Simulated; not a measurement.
# CaMn2As2 (P-3m1): equation of state, part 3 of 4

Aim: the bulk modulus of CaMn2As2 (P-3m1) from energies at several volumes around the relaxed one, with shape and atoms relaxed at each.

DFT PBE, scalar-relativistic, plane waves, PAW. The steps go on from the part before.

### 4 Volume × 0.960

The input, input.yaml:

```yaml
crystal:
  lattice:
    - [4.0980935618, 0.0, 0.0]
    - [-2.0490467809, 3.5490531316, 0.0]
    - [0.0, 0.0, 6.8644328751]
  atoms:
    - { symbol: Ca, position: [0.0, 0.0, 2.241e-07] }
    - { symbol: Mn, position: [0.3333333333, 0.6666666667, 0.6136034718], spin: 3.77 }
    - { symbol: Mn, position: [0.6666666667, 0.3333333333, 0.3863963987], spin: -3.77 }
    - { symbol: As, position: [0.6666666667, 0.3333333333, 0.7373205014] }
    - { symbol: As, position: [0.3333333333, 0.6666666667, 0.2626794039] }
basis:
  ecutwfc: 420
  ecutrho_ratio: 4
kpoints:
  mp_grid: { grid: [12, 12, 6] }
hamiltonian:
  xc: pbe
scf:
  occupations: { method: gaussian, width: 0.05 }
output:
  forces: true
  stress: true
  eigenvalues: true
  populations: true
magnetization:
  spin_polarized: true
relax:
  f_tol: 0.01
  max_steps: 40
  cell: { stress_tol: 0.1, fix: [volume] }
```

Launch:

```sh
$ dft run input.yaml --threads 4 --pin off --max-ram 10240MiB --backend cpu --events-out ev --progress --plain --runs-dir out
```

The log of the run:

```text
Warning: RAYON_NUM_THREADS=4 ignored (pool sized by the plan → 4); use --threads N
[... 10 set-up lines as earlier in the session ...]
Crystal: 5 atoms, lattice volume = 99.839 Å³
Basis set: ecut = 420 eV, 1943 PW (Γ), exchange–correlation on 60×60×96 points (8 copies of the dense FFT grid, shifted against one another)
Bands: 47, of which v1, the nominal top of the filled ones, is band 35 counted from 1 (34 counted from 0)
[... 1 set-up line as earlier in the session ...]
Space group: P3m1 (ITA 156), of the structure as read, at distance tolerance 4.6e-5 Å
Magnetic group: BNS 164.87 (UNI 1317), of the structure as read, at distance tolerance 4.6e-5 Å
k-points: 100 of 864 (time reversal used)
[... 8 set-up lines as earlier in the session ...]
Starting moments: Σ|m| = 7.54 μB on 2 of 5 sites
Starting magnetic order: antiferromagnet; an inversion exchanges its spin sublattices: spin-degenerate at every k-point
[... 2 set-up lines as earlier in the session ...]
SCF iter   1: F=—  HF=-19329.423926 eV  |F-HF|=—  |Δ(HF+E_count)|=         —  Δρ=2.80e-2 (↑2.80e-2 ↓2.80e-2)  dr2=4.55e0  dr2_m=1.32e-1  M=0.001 μB ∫|m|=7.810 μB  β_m=0.30  ethr=3.10e-3  ⟨swp⟩=7.2  Hψ=39491  notcnv=0  defer=31
Mixer restart at iter 1: flushing history
preconditioner: auto → Kerker (q_TF=auto, 2.572 Å⁻¹)  [metal: Δε(μ)=0.008 eV  Ē_g=6.340 eV  σ=0.050 eV  W_gap=0.09  n_scr=34 (ndim 8)  ℏωp=18.9 eV  f_vac=0.000  D(μ)=2.87/eV (n_scr^D=22)]
spin=Collinear: Kerker preconditioning applied to the charge; magnetization (m = ρ↑ − ρ↓) channel mixes plain (no charge-response kernel on spin).
SCF iter   2: F=—  HF=-19329.417821 eV  |F-HF|=—  |Δ(HF+E_count)|=   6.10e-3  Δρ=1.91e-2 (↑1.91e-2 ↓1.91e-2)  dr2=2.22e0  dr2_m=5.57e-2  M=0.000 μB ∫|m|=7.826 μB  β_m=0.58  ethr=3.10e-3  ⟨swp⟩=2.1  Hψ=12158  notcnv=0  defer=1250
SCF iter   3: F=—  HF=-19329.644543 eV  |F-HF|=—  |Δ(HF+E_count)|=   2.27e-1  Δρ=6.28e-3 (↑6.28e-3 ↓6.28e-3)  dr2=2.19e-1  dr2_m=4.29e-3  M=-0.000 μB ∫|m|=7.825 μB  β_m=0.73  ethr=3.10e-3  ⟨swp⟩=2.4  Hψ=14125  notcnv=0  defer=1250
SCF iter   4: F=—  HF=-19329.659961 eV  |F-HF|=—  |Δ(HF+E_count)|=         —  Δρ=6.46e-3 (↑6.46e-3 ↓6.42e-3)  dr2=4.59e-2  dr2_m=2.35e-2  M=-0.000 μB ∫|m|=7.720 μB  β_m=0.73  ethr=3.12e-4  ⟨swp⟩=3.2  Hψ=15918  notcnv=0  defer=1282
Mixer restart at iter 4: flushing history
SCF iter   5: F=—  HF=-19329.656244 eV  |F-HF|=—  |Δ(HF+E_count)|=   3.72e-3  Δρ=2.14e-3 (↑2.14e-3 ↓2.12e-3)  dr2=2.66e-2  dr2_m=1.44e-4  M=0.000 μB ∫|m|=7.753 μB  β_m=0.68  ethr=6.56e-5  ⟨swp⟩=3.0  Hψ=17766  notcnv=0  defer=1282
SCF iter   6: F=—  HF=-19329.650586 eV  |F-HF|=—  |Δ(HF+E_count)|=   5.66e-3  Δρ=1.82e-3 (↑1.82e-3 ↓1.80e-3)  dr2=1.00e-2  dr2_m=7.54e-4  M=-0.000 μB ∫|m|=7.742 μB  β_m=0.78  ethr=3.80e-5  ⟨swp⟩=2.1  Hψ=17113  notcnv=0  defer=1282
SCF iter   7: F=—  HF=-19329.651467 eV  |F-HF|=—  |Δ(HF+E_count)|=   8.82e-4  Δρ=6.38e-4 (↑6.35e-4 ↓6.38e-4)  dr2=2.99e-3  dr2_m=2.92e-5  M=0.000 μB ∫|m|=7.757 μB  β_m=0.89  ethr=1.44e-5  ⟨swp⟩=2.0  Hψ=12108  notcnv=0  defer=1282
SCF iter   8: F=—  HF=-19329.651984 eV  |F-HF|=—  |Δ(HF+E_count)|=   5.16e-4  Δρ=4.24e-4 (↑4.24e-4 ↓3.74e-4)  dr2=6.61e-4  dr2_m=7.52e-5  M=0.000 μB ∫|m|=7.758 μB  β_m=0.71  ethr=4.27e-6  ⟨swp⟩=2.0  Hψ=14572  notcnv=0  defer=1282
SCF iter   9: F=—  HF=-19329.651721 eV  |F-HF|=—  |Δ(HF+E_count)|=   2.62e-4  Δρ=1.95e-4 (↑1.60e-4 ↓1.95e-4)  dr2=1.51e-4  dr2_m=1.26e-5  M=0.000 μB ∫|m|=7.762 μB  β_m=0.86  ethr=9.44e-7  ⟨swp⟩=2.0  Hψ=14599  notcnv=0  defer=1282
SCF iter  10: F=—  HF=-19329.651760 eV  |F-HF|=—  |Δ(HF+E_count)|=   3.87e-5  Δρ=1.48e-4 (↑1.48e-4 ↓1.10e-4)  dr2=5.20e-5  dr2_m=2.47e-6  M=-0.000 μB ∫|m|=7.759 μB  β_m=0.66  ethr=2.16e-7  ⟨swp⟩=2.0  Hψ=13934  notcnv=0  defer=1282
SCF iter  11: F=—  HF=-19329.651758 eV  |F-HF|=—  |Δ(HF+E_count)|=   2.61e-6  Δρ=3.25e-5 (↑3.00e-5 ↓3.25e-5)  dr2=5.77e-6  dr2_m=2.68e-8  M=-0.000 μB ∫|m|=7.758 μB  β_m=0.83  ethr=7.42e-8  ⟨swp⟩=2.0  Hψ=15702  notcnv=0  defer=1282
SCF iter  12: F=—  HF=-19329.651758 eV  |F-HF|=—  |Δ(HF+E_count)|=   7.08e-7  Δρ=2.02e-5 (↑1.92e-5 ↓2.02e-5)  dr2=2.22e-6  dr2_m=6.04e-9  M=-0.000 μB ∫|m|=7.758 μB  β_m=0.91  ethr=8.24e-9  ⟨swp⟩=2.0  Hψ=9768  notcnv=0  defer=1282
SCF iter  13: F=—  HF=-19329.651758 eV  |F-HF|=—  |Δ(HF+E_count)|=   4.65e-8  Δρ=2.51e-6 (↑2.51e-6 ↓2.41e-6)  dr2=3.78e-8  dr2_m=2.14e-10  M=0.000 μB ∫|m|=7.759 μB  β_m=0.96  ethr=3.17e-9  ⟨swp⟩=2.0  Hψ=11535  notcnv=0  defer=1282
SCF iter  14: F=-19329.651758 eV  HF=-19329.651758 eV  |F-HF|=6.49e-8  |Δ(HF+E_count)|=   2.73e-8  Δρ=4.49e-6 (↑4.49e-6 ↓3.21e-6)  dr2=7.52e-8  dr2_m=1.29e-9  M=-0.000 μB ∫|m|=7.759 μB  ethr=5.41e-11  ⟨swp⟩=8.5  Hψ=41879  notcnv=0
SCF 1 converged in 14 iterations: F = -19329.651758 eV  dr2 = 7.52e-8
relax step   1: F+E_penalty+E_count = -19329.65175831 eV  Δ(F+E_penalty+E_count) = +0.000e0 eV  max|allowed force component| = 4.640e-2 eV/Å  Δτ_max = 0.0000 Å  P = +2.355 GPa  Ω = 99.839 Å³  fix = [volume]  reactions: volume +2.355 GPa  (14 SCF iters, dr2 threshold 1.00e-7 eV, accepted)
[... 1 set-up line as earlier in the session ...]
Starting moments: Σ|m| = 7.54 μB on 2 of 5 sites; this step starts from the density that it was given
[... 1 set-up line as earlier in the session ...]
iter 1 solved again at ethr=4.63e-8 eV; its pass at ethr=3.10e-3 eV (dr2=3.24e-5 eV) is discarded
SCF iter   1: F=—  HF=-19329.651948 eV  |F-HF|=—  |Δ(HF+E_count)|=         —  Δρ=2.40e-4 (↑2.40e-4 ↓2.39e-4)  dr2=3.24e-5  dr2_m=3.96e-5  M=0.000 μB ∫|m|=7.766 μB  β_m=0.65  ethr=4.63e-8  ⟨swp⟩=2.0  Hψ=32240  notcnv=0
preconditioner: auto → Kerker (q_TF=auto, 1.996 Å⁻¹)  [metal: Δε(μ)=0.003 eV  Ē_g=7.068 eV  σ=0.050 eV  W_gap=0.04  n_scr=22 (ndim 8)  ℏωp=18.9 eV  f_vac=0.009  D(μ)=1.53/eV (n_scr^D=2)]
spin=Collinear: Kerker preconditioning applied to the charge; magnetization (m = ρ↑ − ρ↓) channel mixes plain (no charge-response kernel on spin).
SCF iter   2: F=—  HF=-19329.651937 eV  |F-HF|=—  |Δ(HF+E_count)|=   1.08e-5  Δρ=8.52e-5 (↑8.52e-5 ↓8.45e-5)  dr2=1.28e-5  dr2_m=2.82e-6  M=-0.000 μB ∫|m|=7.766 μB  β_m=0.53  ethr=4.63e-8  ⟨swp⟩=2.3  Hψ=15637  notcnv=0
SCF iter   3: F=—  HF=-19329.651951 eV  |F-HF|=—  |Δ(HF+E_count)|=   1.37e-5  Δρ=8.36e-5 (↑8.36e-5 ↓8.32e-5)  dr2=4.45e-6  dr2_m=5.70e-6  M=-0.000 μB ∫|m|=7.768 μB  β_m=0.76  ethr=1.83e-8  ⟨swp⟩=2.0  Hψ=16002  notcnv=0
SCF iter   4: F=—  HF=-19329.651961 eV  |F-HF|=—  |Δ(HF+E_count)|=   1.03e-5  Δρ=2.82e-5 (↑2.82e-5 ↓2.80e-5)  dr2=4.61e-6  dr2_m=4.31e-7  M=-0.000 μB ∫|m|=7.770 μB  β_m=0.88  ethr=6.36e-9  ⟨swp⟩=2.0  Hψ=11995  notcnv=0
SCF iter   5: F=—  HF=-19329.651960 eV  |F-HF|=—  |Δ(HF+E_count)|=   7.63e-7  Δρ=1.64e-5 (↑1.62e-5 ↓1.64e-5)  dr2=7.07e-7  dr2_m=1.91e-8  M=-0.000 μB ∫|m|=7.771 μB  β_m=0.90  ethr=6.36e-9  ⟨swp⟩=2.5  Hψ=15067  notcnv=0
SCF iter   6: F=—  HF=-19329.651961 eV  |F-HF|=—  |Δ(HF+E_count)|=   7.80e-7  Δρ=6.79e-6 (↑6.79e-6 ↓6.50e-6)  dr2=1.67e-7  dr2_m=3.40e-9  M=-0.000 μB ∫|m|=7.771 μB  β_m=0.79  ethr=1.01e-9  ⟨swp⟩=2.0  Hψ=15603  notcnv=0
SCF iter   7: F=—  HF=-19329.651961 eV  |F-HF|=—  |Δ(HF+E_count)|=   1.61e-7  Δρ=1.19e-6 (↑1.19e-6 ↓1.15e-6)  dr2=3.53e-9  dr2_m=5.44e-10  M=-0.000 μB ∫|m|=7.771 μB  β_m=0.89  ethr=2.39e-10  ⟨swp⟩=2.0  Hψ=16030  notcnv=0
SCF iter   8: F=-19329.651961 eV  HF=-19329.651961 eV  |F-HF|=7.57e-10  |Δ(HF+E_count)|=   6.72e-9  Δρ=5.17e-7 (↑4.24e-7 ↓5.17e-7)  dr2=9.47e-10  dr2_m=2.29e-11  M=-0.000 μB ∫|m|=7.771 μB  ethr=5.04e-12  ⟨swp⟩=1.0  Hψ=26638  notcnv=0
SCF 2 converged in 8 iterations: F = -19329.651961 eV  dr2 = 9.47e-10
relax step   2: F+E_penalty+E_count = -19329.65196116 eV  Δ(F+E_penalty+E_count) = -2.028e-4 eV  max|allowed force component| = 1.226e-2 eV/Å  Δτ_max = 0.0033 Å  P = +2.330 GPa  Ω = 99.839 Å³  energy of the carried Pulay correction = +6.413e-18 eV  fix = [volume]  reactions: volume +2.330 GPa  (8 SCF iters, dr2 threshold 1.35e-7 eV, accepted)
iter 1 solved again at ethr=4.76e-9 eV; its pass at ethr=3.10e-3 eV (dr2=3.33e-6 eV) is discarded
SCF iter   1: F=—  HF=-19329.651977 eV  |F-HF|=—  |Δ(HF+E_count)|=         —  Δρ=7.51e-5 (↑7.51e-5 ↓7.50e-5)  dr2=3.81e-6  dr2_m=3.72e-6  M=0.000 μB ∫|m|=7.773 μB  β_m=0.65  ethr=4.76e-9  ⟨swp⟩=2.1  Hψ=35784  notcnv=0
preconditioner: auto → Kerker (q_TF=auto, 1.996 Å⁻¹)  [metal: Δε(μ)=0.003 eV  Ē_g=7.069 eV  σ=0.050 eV  W_gap=0.04  n_scr=22 (ndim 8)  ℏωp=18.9 eV  f_vac=0.008  D(μ)=1.53/eV (n_scr^D=2)]
spin=Collinear: Kerker preconditioning applied to the charge; magnetization (m = ρ↑ − ρ↓) channel mixes plain (no charge-response kernel on spin).
SCF iter   2: F=—  HF=-19329.651976 eV  |F-HF|=—  |Δ(HF+E_count)|=   8.45e-7  Δρ=2.88e-5 (↑2.82e-5 ↓2.88e-5)  dr2=1.53e-6  dr2_m=2.88e-7  M=0.000 μB ∫|m|=7.773 μB  β_m=0.53  ethr=4.76e-9  ⟨swp⟩=2.0  Hψ=16102  notcnv=0
SCF iter   3: F=—  HF=-19329.651978 eV  |F-HF|=—  |Δ(HF+E_count)|=   1.44e-6  Δρ=2.68e-5 (↑2.67e-5 ↓2.68e-5)  dr2=4.77e-7  dr2_m=5.71e-7  M=0.000 μB ∫|m|=7.773 μB  β_m=0.76  ethr=2.19e-9  ⟨swp⟩=2.0  Hψ=16002  notcnv=0
SCF iter   4: F=—  HF=-19329.651979 eV  |F-HF|=—  |Δ(HF+E_count)|=   1.09e-6  Δρ=9.39e-6 (↑9.39e-6 ↓9.37e-6)  dr2=4.07e-7  dr2_m=5.57e-8  M=0.000 μB ∫|m|=7.774 μB  β_m=0.88  ethr=6.81e-10  ⟨swp⟩=2.0  Hψ=15600  notcnv=0
SCF iter   5: F=—  HF=-19329.651979 eV  |F-HF|=—  |Δ(HF+E_count)|=   3.55e-8  Δρ=5.20e-6 (↑5.20e-6 ↓5.01e-6)  dr2=5.61e-8  dr2_m=4.48e-9  M=0.000 μB ∫|m|=7.774 μB  β_m=0.91  ethr=5.81e-10  ⟨swp⟩=2.1  Hψ=12640  notcnv=0
SCF iter   6: F=—  HF=-19329.651979 eV  |F-HF|=—  |Δ(HF+E_count)|=   3.99e-8  Δρ=1.84e-6 (↑1.61e-6 ↓1.84e-6)  dr2=1.13e-8  dr2_m=2.63e-10  M=0.000 μB ∫|m|=7.774 μB  β_m=0.77  ethr=8.01e-11  ⟨swp⟩=2.0  Hψ=16002  notcnv=0
SCF iter   7: F=—  HF=-19329.651979 eV  |F-HF|=—  |Δ(HF+E_count)|=   9.37e-9  Δρ=4.53e-7 (↑4.09e-7 ↓4.53e-7)  dr2=2.58e-10  dr2_m=1.20e-10  M=0.000 μB ∫|m|=7.774 μB  β_m=0.88  ethr=1.62e-11  ⟨swp⟩=2.0  Hψ=16028  notcnv=0
SCF iter   8: F=-19329.651979 eV  HF=-19329.651979 eV  |F-HF|=5.82e-11  |Δ(HF+E_count)|=  8.04e-10  Δρ=1.88e-7 (↑1.88e-7 ↓9.42e-8)  dr2=6.95e-11  dr2_m=4.15e-12  M=0.000 μB ∫|m|=7.774 μB  ethr=1.00e-12  ⟨swp⟩=1.7  Hψ=24967  notcnv=0
SCF 3 converged in 8 iterations: F = -19329.651979 eV  dr2 = 6.95e-11
relax step   3: F+E_penalty+E_count = -19329.65197900 eV  Δ(F+E_penalty+E_count) = -1.785e-5 eV  max|allowed force component| = 1.196e-4 eV/Å  Δτ_max = 0.0010 Å  P = +2.321 GPa  Ω = 99.839 Å³  energy of the carried Pulay correction = +3.206e-17 eV  fix = [volume]  reactions: volume +2.321 GPa  (8 SCF iters, dr2 threshold 9.39e-9 eV, accepted)
[... 1 set-up line as earlier in the session ...]
iter 1 solved again at ethr=3.13e-6 eV; its pass at ethr=3.10e-3 eV (dr2=2.19e-3 eV) is discarded
SCF iter   1: F=—  HF=-19329.651977 eV  |F-HF|=—  |Δ(HF+E_count)|=         —  Δρ=6.19e-7 (↑6.19e-7 ↓5.58e-7)  dr2=8.94e-10  dr2_m=1.06e-10  M=0.000 μB ∫|m|=7.774 μB  β_m=0.65  ethr=3.13e-6  ⟨swp⟩=2.3  Hψ=58319  notcnv=0
eigensolver tolerance schedule: the retry pair's looser diagonalisation over-reported the residual by 2447948.98 of it (diagonalisation noise at an unbounded share of the residual, at the tolerance the schedule requests for it); recorded, not acted on — ethr = c·dr2/N_el stays at c = 1.0e-1
spin=Collinear: Kerker preconditioning applied to the charge; magnetization (m = ρ↑ − ρ↓) channel mixes plain (no charge-response kernel on spin).
SCF iter   2: F=—  HF=-19329.651979 eV  |F-HF|=—  |Δ(HF+E_count)|=   1.39e-6  Δρ=4.85e-7 (↑4.85e-7 ↓4.61e-7)  dr2=4.91e-10  dr2_m=7.21e-11  M=0.000 μB ∫|m|=7.774 μB  β_m=0.34  ethr=1.28e-12  ⟨swp⟩=4.0  Hψ=29912  notcnv=0
SCF iter   3: F=—  HF=-19329.651979 eV  |F-HF|=—  |Δ(HF+E_count)|=  1.27e-10  Δρ=1.95e-7 (↑1.84e-7 ↓1.95e-7)  dr2=1.17e-10  dr2_m=7.64e-12  M=0.000 μB ∫|m|=7.774 μB  β_m=0.49  ethr=1.00e-12  ⟨swp⟩=2.0  Hψ=10820  notcnv=0
SCF iter   4: F=-19329.651979 eV  HF=-19329.651979 eV  |F-HF|=2.55e-11  |Δ(HF+E_count)|=    0.00e0  Δρ=1.41e-7 (↑1.31e-7 ↓1.41e-7)  dr2=6.61e-11  dr2_m=2.41e-12  M=0.000 μB ∫|m|=7.774 μB  ethr=1.00e-12  ⟨swp⟩=2.2  Hψ=27150  notcnv=0
SCF 4 converged in 4 iterations: F = -19329.651979 eV  dr2 = 6.61e-11
relax step   4: F+E_penalty+E_count = -19329.65197852 eV  Δ(F+E_penalty+E_count) = +4.790e-7 eV  max|allowed force component| = 1.217e-4 eV/Å  Δτ_max = 0.0000 Å  P = +2.321 GPa  Ω = 99.839 Å³  fix = [volume]  reactions: volume +2.321 GPa  stress off target by 1.24e-3 GPa on what of the cell is left free  SCF on the basis re-selected at this cell (its energy is not comparable with the rows above)  (4 SCF iters)
basis re-selected at this cell: Δ(F+E_penalty+E_count) = +4.790e-7 eV, ΔP = +0.000 GPa vs the last step (what re-selecting the basis moved, of the pressure what is left beyond the Pulay correction that the steps carried, after the strain that the cell walked since its last selection, with what the two solves' SCF thresholds leave and, on support functions, any second-order correction that the steps lacked; it is no measure of the basis error at this ecutwfc). This SCF's stress stands 1.24e-3 GPa from its target on what of the cell is left free (relax.cell.stress_tol is 1.00e-1 GPa) and its largest allowed force component is 1.22e-4 eV/Å (relax.f_tol is 1.00e-2 eV/Å): within both
SCF converged after 4 iterations
Magnetization: 0.0000 μB (35.0000 up, 35.0000 down)
Absolute magnetization: 7.7795 μB (∫|ρ↑−ρ↓|, with the PAW one-centre terms)
Spin contamination: 3.7790 ħ² per cell (⟨S²⟩ above its minimum at these occupations)
Per-site moments (μB) at R_I (Å): [(-2.403444753113387e-7, 1.2260619530637968), (3.3656860144779968, 0.9957793733084096), (-3.3656793744877334, 0.9957813990216974), (-0.005298507155566845, 0.9957813990216974), (0.0052966399418070825, 0.9957793733084096)]
Free energy (F): -19329.651979 eV
Harris-Foulkes:  -19329.651979 eV  (|F-HF|=2.55e-11)
Internal energy: -19329.650065 eV  (E = F + TS)
E sigma→0 (E₀):  -19329.651022 eV
Entropy (-TS):   -0.001913 eV (-0.383 meV/atom)
Fermi energy:    11.131003 eV
--- Per-component energies (eV) ---
  E_band       = -1143.572234
  E_kinetic    = 1093.560240
  E_local      = -9371.794100  (includes V_loc(G=0)·N_el)
  E_nonlocal   = -782.888970
  E_hartree    = 4374.125281
  E_xc         = -522.934874
  E_vxc        = -620.661511  (∫ρ·V_xc dr)
  E_paw        = -7136.924641  (= ΣΔE_a)
  E_vpaw       = -210.038185  (= ΣTr[D̂ρ^β])
  E_aug_tail   = -0.000006  (compensation charges beyond the density's cutoff)
  E_ewald      = -6982.792995
  E_smearing   = -0.001913  (= −TS)
  E_closure    = 0.000000  (closes the sum)
  Σ components = -19329.651979   (vs F -19329.651979, Δ=0.00e0)
--- Forces (eV/Å), atoms counted from 1 ---
  atom   1  Ca     0.00000000     0.00000000    -0.00012175
  atom   2  Mn     0.00000000    -0.00000000     0.00007046
  atom   3  Mn    -0.00000000     0.00000000     0.00002202
  atom   4  As    -0.00000000     0.00000000     0.00009718
  atom   5  As     0.00000000    -0.00000000    -0.00006803
  max |Σ_I F_I| component: 1.07e-7 eV/Å
--- Stress (GPa, compression-positive) ---
        2.321401       0.000000      -0.000000
        0.000000       2.321401       0.000000
       -0.000000       0.000000       2.319546
  P = ⅓ Tr σ = 2.3208 GPa (23.208 kbar)
--- Band table (eV; the first three rows and the last of 200) ---
  k-point 0 ↑: bands = ["-70.1284", "-66.3651", "-38.9607", "-38.9607", "-38.7273", "-35.2360", "-35.1698", "-35.1698", "-29.9081", "-24.1228", "-24.1228", "-24.1164", "-24.1162", "-24.1162", "-24.1042", "-24.1024", "-24.1024", "-24.1019", "-24.1019", "-10.9885", "-10.9201", "-10.9201", "-0.9679", "0.1294", "5.9951", "7.2081", "7.2081", "7.6031", "7.9778", "7.9778", "9.1994", "9.1994", "10.5170", "11.2985", "11.2985", "12.0364", "12.0364", "12.9635", "13.1830", "13.7532", "13.7532", "13.7565", "14.1796", "14.1796", "14.9944", "15.3534", "15.3534"]
  k-point 1 ↑: bands = ["-70.1285", "-66.3651", "-38.9607", "-38.9607", "-38.7273", "-35.2360", "-35.1698", "-35.1698", "-29.9081", "-24.1228", "-24.1228", "-24.1165", "-24.1162", "-24.1162", "-24.1042", "-24.1023", "-24.1023", "-24.1019", "-24.1019", "-10.9887", "-10.9201", "-10.9201", "-0.9144", "0.0496", "6.1007", "7.2000", "7.2000", "7.5845", "7.9763", "7.9763", "9.2396", "9.2396", "10.3524", "11.2439", "11.2439", "12.0457", "12.0457", "12.5444", "13.6402", "13.6402", "13.6464", "14.0908", "14.2467", "14.2467", "14.9046", "15.5237", "15.5237"]
  k-point 2 ↑: bands = ["-70.1284", "-66.3651", "-38.9607", "-38.9607", "-38.7273", "-35.2360", "-35.1698", "-35.1698", "-29.9081", "-24.1228", "-24.1228", "-24.1165", "-24.1162", "-24.1162", "-24.1042", "-24.1023", "-24.1023", "-24.1020", "-24.1020", "-10.9890", "-10.9201", "-10.9201", "-0.7719", "-0.1438", "6.3390", "7.1843", "7.1843", "7.5241", "7.9736", "7.9736", "9.3240", "9.3240", "10.0320", "11.1298", "11.1298", "12.0767", "12.0767", "12.3591", "13.4379", "13.4379", "13.8177", "14.3669", "14.3669", "14.4878", "15.2347", "15.9454", "15.9454"]
  k-point 99 ↓: bands = ["-70.1283", "-66.3650", "-38.9619", "-38.9617", "-38.7272", "-35.2355", "-35.1713", "-35.1710", "-29.9018", "-24.1231", "-24.1229", "-24.1167", "-24.1161", "-24.1159", "-24.1037", "-24.1022", "-24.1021", "-24.1020", "-24.1017", "-10.9848", "-10.9844", "-10.9602", "0.2847", "0.3170", "6.3580", "6.4642", "6.8884", "7.3829", "7.8466", "8.1954", "8.2863", "8.9083", "8.9571", "9.5799", "9.6874", "11.4664", "11.6720", "12.1149", "12.6135", "12.6500", "14.5292", "14.6324", "14.8839", "16.1728", "16.3572", "16.7617", "16.8658"]
--- Relaxed structure (3 steps of the walk, 3 accepted, 1 SCFs on fresh bases) ---
  F+E_penalty+E_count = -19329.65197852 eV   max|allowed force component| = 1.217e-4 eV/Å   (the final SCF, on the basis selected at the relaxed cell)
  cell:  # Å, volume = 99.8387 Å³
    - [4.097379460241256, -2.6431672366518805e-20, 2.643167236651699e-20]
    - [-2.048689730120628, 3.5484347015134996, -1.3215836183262817e-20]
    - [4.427386490829829e-20, -8.359370122392992e-33, 6.866825784716787]
  atoms:
    - { symbol: Ca, position: [1.668811236331225e-22, -5.788375653552648e-35, 2.9162264003704886e-6] }
    - { symbol: Mn, position: [0.33333333333333337, 0.6666666666666667, 0.6136077263082503] }
    - { symbol: Mn, position: [0.6666666666666667, 0.33333333333333337, 0.38639045795284827] }
    - { symbol: As, position: [0.6666666666666667, 0.33333333333333337, 0.7379379689080042] }
    - { symbol: As, position: [0.33333333333333337, 0.6666666666666667, 0.26206093050449697] }
--- Löwdin populations: 5 sites ---
  site symbol       q [e]    m [muB]
     0     Ca      8.4105     0.0000
     1     Mn     14.2854     3.7196
     2     Mn     14.2854    -3.7196
     3     As     16.1527     0.0273
     4     As     16.1527    -0.0273
  spilling = 0.010191 (of n_electrons = 70.000000)
```

Wall time 52 s (4 threads of Intel Xeon 6975P-C (Granite Rapids), shared host); peak memory 1 GiB.

How the relaxation went:

| step | energy from step 1 (meV/atom) | largest force component (eV/Å) | pressure (GPa) | volume (Å³/atom) |
| --- | --- | --- | --- | --- |
| 1 | 0.0 | 0.046 | 2.35 | 19.968 |
| 2 | 0.0 | 0.012 | 2.33 | 19.968 |
| 3 | 0.0 | 0.000 | 2.32 | 19.968 |
| 4 | 0.0 | 0.000 | 2.32 | 19.968 |

Step 1 is the start. Step 4 repeats the geometry before it on a plane-wave basis chosen anew for the final cell, which leaves the energy as it was.

In short: volume 19.968 Å³/atom, pressure 2.32 GPa, metallic, moments in the atoms' spheres Mn 3.37, -3.37 μB.

(Continued in part 4 of 4.)
